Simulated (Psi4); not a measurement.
# GeCNClF (SMILES N#[C][Ge]([F])[Cl]): UBP86/def2-TZVPP (density fitting, sweep point 4), part 2 of 2

Psi4 1.11.

### 3 The quartet, same level

File job.py:

```python
import psi4

psi4.set_memory(1600000000)
psi4.set_num_threads(1)
psi4.set_output_file('output.dat', False)

mol = psi4.geometry("""
0 4
N      1.169800    -1.332900     1.557000
C      0.647700    -0.755000     0.707300
Ge    -0.063200     0.127200    -0.853400
F     -1.722100    -0.343000    -0.913400
Cl     0.017500     2.230100    -0.539000
units angstrom
symmetry c1
""")

psi4.set_options({
    'basis': 'def2-TZVPP',
    'reference': 'uks',
    'puream': True,
    'scf_type': 'df',
    'dft_radial_points': 99,
    'dft_spherical_points': 590,
    'maxiter': 100,
})

result = psi4.energy('bp86')
print('E =', round(result, 9))
```

On the command line:

```console
$ python job.py
```

output.dat:

```text
Psi4 1.11 release

   => Loading Basis Set <=

    Name: DEF2-TZVPP
    Role: ORBITAL
    Keyword: BASIS

         ---------------------------------------------------------
                                   SCF
                              UKS Reference
                        1 Threads,   1525 MiB Core
         ---------------------------------------------------------

  ==> Geometry <==

    Molecular point group: c1
    Full point group: C1

    Geometry (in Angstrom), charge = 0, multiplicity = 4:

       Center              X                  Y                   Z               Mass
    ------------   -----------------  -----------------  -----------------  -----------------
         N            1.251830632000    -1.678244999067     2.005337279894    14.003074004430
         C            0.729730632000    -1.100344999067     1.155637279894    12.000000000000
         GE           0.018830632000    -0.218144999067    -0.405062720106    73.921177761000
         F           -1.640069368000    -0.688344999067    -0.465062720106    18.998403162730
         CL           0.099530632000     1.884755000933    -0.090662720106    34.968852682000

  Running in c1 symmetry.

  Rotational constants: A =      0.12480  B =      0.06913  C =      0.04960 [cm^-1]
  Rotational constants: A =   3741.46464  B =   2072.56857  C =   1487.09486 [MHz]
  Nuclear repulsion =  409.391810612873996

  Charge       = 0
  Multiplicity = 4
  Electrons    = 71
  Nalpha       = 37
  Nbeta        = 34

  ==> Algorithm <==

  SCF Algorithm Type is DF.
  DIIS enabled.
  MOM disabled.
  Fractional occupation disabled.
  Guess Type is SAD.
  Energy threshold   = 1.00e-06
  Density threshold  = 1.00e-06
  Integral threshold = 1.00e-12

  ==> Primary Basis <==

  Basis Set: DEF2-TZVPP
    Blend: DEF2-TZVPP
    Number of shells: 63
    Number of basis functions: 183
    Number of Cartesian functions: 211
    Spherical Harmonics?: true
    Max angular momentum: 3

  ==> DFT Potential <==

   => LibXC <=

    Version 7.1.2

   => Composite Functional: BP86 <=

    BP86 GGA Exchange-Correlation Functional

    Deriv               =              1
    GGA                 =           TRUE
    Meta                =          FALSE

    Exchange Hybrid     =          FALSE
    MP2 Hybrid          =          FALSE

   => Exchange Functionals <=

    1.0000     XC_GGA_X_B88

   => Correlation Functionals <=

    1.0000     XC_GGA_C_P86

   => LibXC Density Thresholds  <==

    XC_GGA_C_P86:  1.00E-15
    XC_GGA_X_B88:  1.00E-15

   => Molecular Quadrature <=

    Radial Scheme          =       TREUTLER
    Pruning Scheme         =           NONE
    Nuclear Scheme         =       TREUTLER

    Blocking Scheme        =         OCTREE
    BS radius alpha        =              1
    Pruning alpha          =              1
    Radial Points          =             99
    Spherical Points       =            590
    Total Points           =         275585
    Total Blocks           =           2061
    Max Points             =            256
    Max Functions          =            168
    Weights Tolerance      =       1.00E-15

   => Loading Basis Set <=

    Name: (DEF2-TZVPP AUX)
    Role: JKFIT
    Keyword: DF_BASIS_SCF

  ==> Integral Setup <==

  DFHelper Memory: AOs need 0.154 GiB; user supplied 0.177 GiB.
  SCF_SUBTYPE=INCORE selected. In-core MEM_DF algorithm will be used.
  Using in-core AOs.

  ==> MemDFJK: Density-Fitted J/K Matrices <==

    J tasked:                   Yes
    K tasked:                    No
    wK tasked:                   No
    Memory [MiB]:               181
    Algorithm:                 Core
    Schwarz Cutoff:           1E-12
    Mask sparsity (%):       8.0922
    Fitting Condition:        1E-10

   => Auxiliary Basis Set <=

  Basis Set: (DEF2-TZVPP AUX)
    Blend: DEF2-UNIVERSAL-JKFIT
    Number of shells: 173
    Number of basis functions: 623
    Number of Cartesian functions: 801
    Spherical Harmonics?: true
    Max angular momentum: 5

  Cached 100.0% of DFT collocation blocks in 0.941 [GiB].

  Minimum eigenvalue in the overlap matrix is 4.5508440865E-04.
  Reciprocal condition number of the overlap matrix is 8.4068383802E-05.
    Using symmetric orthogonalization.

  ==> Pre-Iterations <==

  SCF Guess: Superposition of Atomic Densities via on-the-fly atomic UHF (no occupation information).

   -------------------------
    Irrep   Nso     Nmo
   -------------------------
     A        183     183
   -------------------------
    Total     183     183
   -------------------------

  ==> Iterations <==

                           Total Energy        Delta E     RMS |[F,P]|

   @DF-UKS iter SAD: -2726.93282014098986   -2.72693e+03   0.00000e+00
   @DF-UKS iter   1: -2727.46326998102631   -5.30450e-01   1.85529e-02 ADIIS/DIIS
   @DF-UKS iter   2: -2644.18927394002048    8.32740e+01   8.50232e-02 ADIIS/DIIS
   @DF-UKS iter   3: -2725.14212339883898   -8.09528e+01   2.07885e-02 ADIIS/DIIS
   @DF-UKS iter   4: -2727.48585494870485   -2.34373e+00   1.14678e-02 ADIIS/DIIS
   @DF-UKS iter   5: -2729.76755966505198   -2.28170e+00   4.40609e-03 ADIIS/DIIS
   @DF-UKS iter   6: -2729.42693258518648    3.40627e-01   6.59214e-03 ADIIS/DIIS
   @DF-UKS iter   7: -2729.82973911384261   -4.02807e-01   3.17487e-03 ADIIS/DIIS
   @DF-UKS iter   8: -2729.95426553803600   -1.24526e-01   2.32635e-03 ADIIS/DIIS
   @DF-UKS iter   9: -2730.07444189684747   -1.20176e-01   1.18912e-03 ADIIS/DIIS
   @DF-UKS iter  10: -2730.09576293996997   -2.13210e-02   7.23470e-04 ADIIS/DIIS
   @DF-UKS iter  11: -2730.11009179635312   -1.43289e-02   2.31050e-04 ADIIS/DIIS
   @DF-UKS iter  12: -2730.10984577300724    2.46023e-04   2.35511e-04 ADIIS/DIIS
   @DF-UKS iter  13: -2730.11162971483873   -1.78394e-03   9.78259e-05 DIIS
   @DF-UKS iter  14: -2730.11199890350190   -3.69189e-04   4.77802e-05 DIIS
   @DF-UKS iter  15: -2730.11220467380372   -2.05770e-04   5.72785e-05 DIIS
   @DF-UKS iter  16: -2730.11262214892486   -4.17475e-04   4.32865e-05 DIIS
   @DF-UKS iter  17: -2730.11301808937151   -3.95940e-04   2.87986e-05 DIIS
   @DF-UKS iter  18: -2730.11302854402356   -1.04547e-05   6.48686e-05 DIIS
   @DF-UKS iter  19: -2730.11322342261792   -1.94879e-04   4.46386e-05 DIIS
   @DF-UKS iter  20: -2730.11350957552622   -2.86153e-04   2.46303e-05 DIIS
   @DF-UKS iter  21: -2730.11317230998156    3.37266e-04   1.33178e-04 ADIIS/DIIS
   @DF-UKS iter  22: -2730.11367685214418   -5.04542e-04   3.88716e-05 DIIS
   @DF-UKS iter  23: -2730.11372049577722   -4.36436e-05   3.29188e-05 DIIS
   @DF-UKS iter  24: -2730.11376909708952   -4.86013e-05   1.62601e-05 DIIS
   @DF-UKS iter  25: -2730.11378167056955   -1.25735e-05   2.16452e-05 DIIS
   @DF-UKS iter  26: -2730.11378115582238    5.14747e-07   2.52239e-05 DIIS
   @DF-UKS iter  27: -2730.11380257870769   -2.14229e-05   4.09667e-06 DIIS
   @DF-UKS iter  28: -2730.11380353813183   -9.59424e-07   3.10731e-06 DIIS
   @DF-UKS iter  29: -2730.11380362738373   -8.92519e-08   2.94150e-06 DIIS
   @DF-UKS iter  30: -2730.11380390968861   -2.82305e-07   2.74262e-07 DIIS
  Energy and wave function converged.

  ==> Post-Iterations <==

   Electrons on quadrature grid:
      Nalpha   =   37.0000000775 ; deviation = 7.752e-08
      Nbeta    =   34.0000002787 ; deviation = 2.787e-07
      Ntotal   =   71.0000003562 ; deviation = 3.562e-07

   @Spin Contamination Metric:   4.647795819E-03
   @S^2 Expected:                3.750000000E+00
   @S^2 Observed:                3.754647796E+00
   @S   Expected:                1.500000000E+00
   @S   Observed:                1.500000000E+00

    Orbital Energies [Eh]
    ---------------------

    Alpha Occupied:

       1A   -397.260180     2A   -100.765570     3A    -49.259504
       4A    -43.873459     5A    -43.872072     6A    -43.871466
       7A    -24.286004     8A    -14.058247     9A     -9.987116
      10A     -9.230679    11A     -7.050797    12A     -7.047094
      13A     -7.043710    14A     -6.048626    15A     -4.267020
      16A     -4.263811    17A     -4.262826    18A     -1.187159
      19A     -1.174038    20A     -1.173165    21A     -1.171143
      22A     -1.169704    23A     -1.073362    24A     -0.916614
      25A     -0.804032    26A     -0.575530    27A     -0.462616
      28A     -0.429600    29A     -0.406030    30A     -0.395547
      31A     -0.384586    32A     -0.375706    33A     -0.360204
      34A     -0.347553    35A     -0.340556    36A     -0.253695
      37A     -0.124864

    Alpha Virtual:

      38A     -0.097788    39A     -0.021546    40A     -0.000639
      41A      0.006669    42A      0.067366    43A      0.102878
      44A      0.155968    45A      0.166115    46A      0.172619
      47A      0.184326    48A      0.193403    49A      0.228036
      50A      0.238655    51A      0.247165    52A      0.265414
      53A      0.277770    54A      0.311016    55A      0.314227
      56A      0.336197    57A      0.341244    58A      0.382933
      59A      0.409038    60A      0.416149    61A      0.446622
      62A      0.449959    63A      0.483598    64A      0.491747
      65A      0.527259    66A      0.562593    67A      0.578051
      68A      0.592759    69A      0.620587    70A      0.659817
      71A      0.682595    72A      0.703772    73A      0.769474
      74A      0.798765    75A      0.829847    76A      0.901317
      77A      0.935019    78A      0.936242    79A      0.955804
      80A      0.980563    81A      0.992904    82A      1.028942
      83A      1.040821    84A      1.098271    85A      1.153776
      86A      1.160257    87A      1.171852    88A      1.213827
      89A      1.249104    90A      1.252081    91A      1.312207
      92A      1.358513    93A      1.378018    94A      1.400895
      95A      1.601169    96A      1.614255    97A      1.636532
      98A      1.646879    99A      1.715443   100A      1.733524
     101A      1.755111   102A      1.770408   103A      1.908038
     104A      1.919158   105A      1.942263   106A      1.950219
     107A      1.957873   108A      1.988336   109A      2.030630
     110A      2.088115   111A      2.094650   112A      2.101916
     113A      2.161406   114A      2.180068   115A      2.233869
     116A      2.241428   117A      2.266796   118A      2.309142
     119A      2.319491   120A      2.447236   121A      2.507745
     122A      2.516395   123A      2.536578   124A      2.587071
     125A      2.649166   126A      2.665962   127A      2.699481
     128A      2.736315   129A      2.750125   130A      2.809202
     131A      2.852251   132A      2.856462   133A      2.861777
     134A      2.885807   135A      3.128742   136A      3.186997
     137A      3.218614   138A      3.254624   139A      3.289288
     140A      3.326325   141A      3.379172   142A      3.786557
     143A      3.787415   144A      3.806188   145A      3.899002
     146A      4.001477   147A      4.278140   148A      4.280977
     149A      4.431180   150A      4.432892   151A      4.626717
     152A      4.807464   153A      4.827364   154A      4.886677
     155A      5.225615   156A      5.310557   157A      5.328565
     158A      5.613828   159A      6.080105   160A      6.717764
     161A      6.718926   162A      6.722900   163A      6.732816
     164A      6.754357   165A      6.767170   166A      6.808196
     167A      7.838733   168A      7.845047   169A      7.926496
     170A      7.941039   171A      7.959311   172A      8.115713
     173A      8.130753   174A      8.339243   175A      8.374141
     176A      8.689076   177A     10.469184   178A     10.477311
     179A     10.775287   180A     22.203834   181A     24.780371
     182A     31.600003   183A     56.427259

    Beta Occupied:

       1A   -397.258915     2A   -100.762936     3A    -49.258800
       4A    -43.872202     5A    -43.871290     6A    -43.870443
       7A    -24.282251     8A    -14.041572     9A     -9.976194
      10A     -9.228269    11A     -7.047003    12A     -7.042969
      13A     -7.041621    14A     -6.046779    15A     -4.263981
      16A     -4.262349    17A     -4.260882    18A     -1.183014
      19A     -1.170350    20A     -1.168585    21A     -1.167731
      22A     -1.166067    23A     -1.066248    24A     -0.874008
      25A     -0.790708    26A     -0.550041    27A     -0.441356
      28A     -0.411711    29A     -0.384193    30A     -0.369637
      31A     -0.359299    32A     -0.344189    33A     -0.334715
      34A     -0.331794

    Beta Virtual:

      35A     -0.315837    36A     -0.202973    37A     -0.079877
      38A     -0.057759    39A      0.004025    40A      0.029427
      41A      0.052608    42A      0.081100    43A      0.114345
      44A      0.178400    45A      0.183635    46A      0.195248
      47A      0.199312    48A      0.216088    49A      0.241522
      50A      0.256838    51A      0.265059    52A      0.277868
      53A      0.289682    54A      0.325048    55A      0.331263
      56A      0.351708    57A      0.362781    58A      0.403496
      59A      0.425420    60A      0.443217    61A      0.462688
      62A      0.466425    63A      0.504086    64A      0.513892
      65A      0.540500    66A      0.580051    67A      0.601333
      68A      0.613481    69A      0.648528    70A      0.679443
      71A      0.699150    72A      0.729983    73A      0.788796
      74A      0.820944    75A      0.858740    76A      0.925197
      77A      0.956417    78A      0.967019    79A      0.987923
      80A      1.008995    81A      1.013765    82A      1.055675
      83A      1.081761    84A      1.125208    85A      1.181311
      86A      1.196673    87A      1.202690    88A      1.246616
      89A      1.275707    90A      1.302511    91A      1.337724
      92A      1.394090    93A      1.413042    94A      1.428817
      95A      1.622129    96A      1.630168    97A      1.653866
      98A      1.679041    99A      1.726772   100A      1.748668
     101A      1.773543   102A      1.792640   103A      1.920141
     104A      1.932532   105A      1.954806   106A      1.964242
     107A      1.971680   108A      2.002736   109A      2.045304
     110A      2.099498   111A      2.107322   112A      2.115100
     113A      2.182983   114A      2.207234   115A      2.257577
     116A      2.263674   117A      2.279926   118A      2.328631
     119A      2.369693   120A      2.469021   121A      2.546749
     122A      2.566534   123A      2.570938   124A      2.613078
     125A      2.673664   126A      2.685305   127A      2.721933
     128A      2.764214   129A      2.786227   130A      2.843751
     131A      2.866837   132A      2.914612   133A      2.919835
     134A      2.943310   135A      3.160662   136A      3.197033
     137A      3.230892   138A      3.292166   139A      3.314363
     140A      3.353613   141A      3.395509   142A      3.825704
     143A      3.853879   144A      3.855461   145A      3.907892
     146A      4.036264   147A      4.353071   148A      4.356552
     149A      4.488266   150A      4.491545   151A      4.636536
     152A      4.828157   153A      4.881127   154A      4.905013
     155A      5.257430   156A      5.340234   157A      5.384699
     158A      5.639122   159A      6.092504   160A      6.723907
     161A      6.724400   162A      6.728229   163A      6.738690
     164A      6.762283   165A      6.774637   166A      6.816775
     167A      7.843040   168A      7.849544   169A      7.930412
     170A      7.946791   171A      7.964450   172A      8.123782
     173A      8.139309   174A      8.351503   175A      8.383593
     176A      8.701046   177A     10.473439   178A     10.485657
     179A     10.782521   180A     22.221272   181A     24.785239
     182A     31.623321   183A     56.431999

    Final Occupation by Irrep:
              A
    DOCC [    34 ]
    SOCC [     3 ]
    NA   [    37 ]
    NB   [    34 ]

  @DF-UKS Final Energy: -2730.11380390968861

   => Energetics <=

    Nuclear Repulsion Energy =            409.3918106128739964
    One-Electron Energy =               -4608.9520529830224405
    Two-Electron Energy =                1599.8455183600340206
    DFT Exchange-Correlation Energy =    -130.3990798995739624
    Empirical Dispersion Energy =           0.0000000000000000
    VV10 Nonlocal Energy =                  0.0000000000000000
    Total Energy =                      -2730.1138039096886132

  UHF NO Occupations:
  HONO-2 :   35  A 1.0000000
  HONO-1 :   36  A 1.0000000
  HONO-0 :   37  A 1.0000000
  LUNO+0 :   38  A 0.0008207
  LUNO+1 :   39  A 0.0005278
  LUNO+2 :   40  A 0.0003123
  LUNO+3 :   41  A 0.0002102

Computation Completed

Properties will be evaluated at   0.000000,   0.000000,   0.000000 [a0]

Properties computed using the SCF density matrix

 Multipole Moments:

 ------------------------------------------------------------------------------------
     Multipole            Electronic (a.u.)      Nuclear  (a.u.)        Total (a.u.)
 ------------------------------------------------------------------------------------

 L = 1.  Multiply by 2.5417464519 to convert [e a0] to [Debye]
 Dipole X            :         -1.0274415            1.2758956            0.2484541
 Dipole Y            :         -0.4311647            0.9737854            0.5426208
 Dipole Z            :         -4.9139667            4.3130105           -0.6009561
 Magnitude           :                                                    0.8469445

 ------------------------------------------------------------------------------------

	total time  =         35 seconds =       0.58 minutes
```

Standard output:

```text
E = -2730.11380391
```

Run time: 36 s. Hardware: 1 thread of Intel Xeon 6975P-C (Granite Rapids), shared host; peak memory 1.4 GiB.

### 4 Summary of results

This closing draws on all 2 parts.

At UBP86/def2-TZVPP (density fitting, sweep point 4):

| quantity | value |
| --- | --- |
| doublet: total energy | -2730.33287 Eh |
| doublet: dipole moment | 2.57 D |
| doublet: HOMO energy (highest over α and β) | -7.02 eV |
| doublet: LUMO energy (lowest over α and β) | -5.87 eV |
| doublet: ⟨S²⟩ | 0.751 |
| quartet: total energy | -2730.11380 Eh |
| quartet: dipole moment | 2.15 D |
| quartet: HOMO energy (highest over α and β) | -3.40 eV |
| quartet: ⟨S²⟩ | 3.755 |
| vertical energy of the quartet above the doublet | 5.961 eV |

**Reading.** At this shape the quartet lies 5.96 eV (575 kJ/mol) above the doublet.
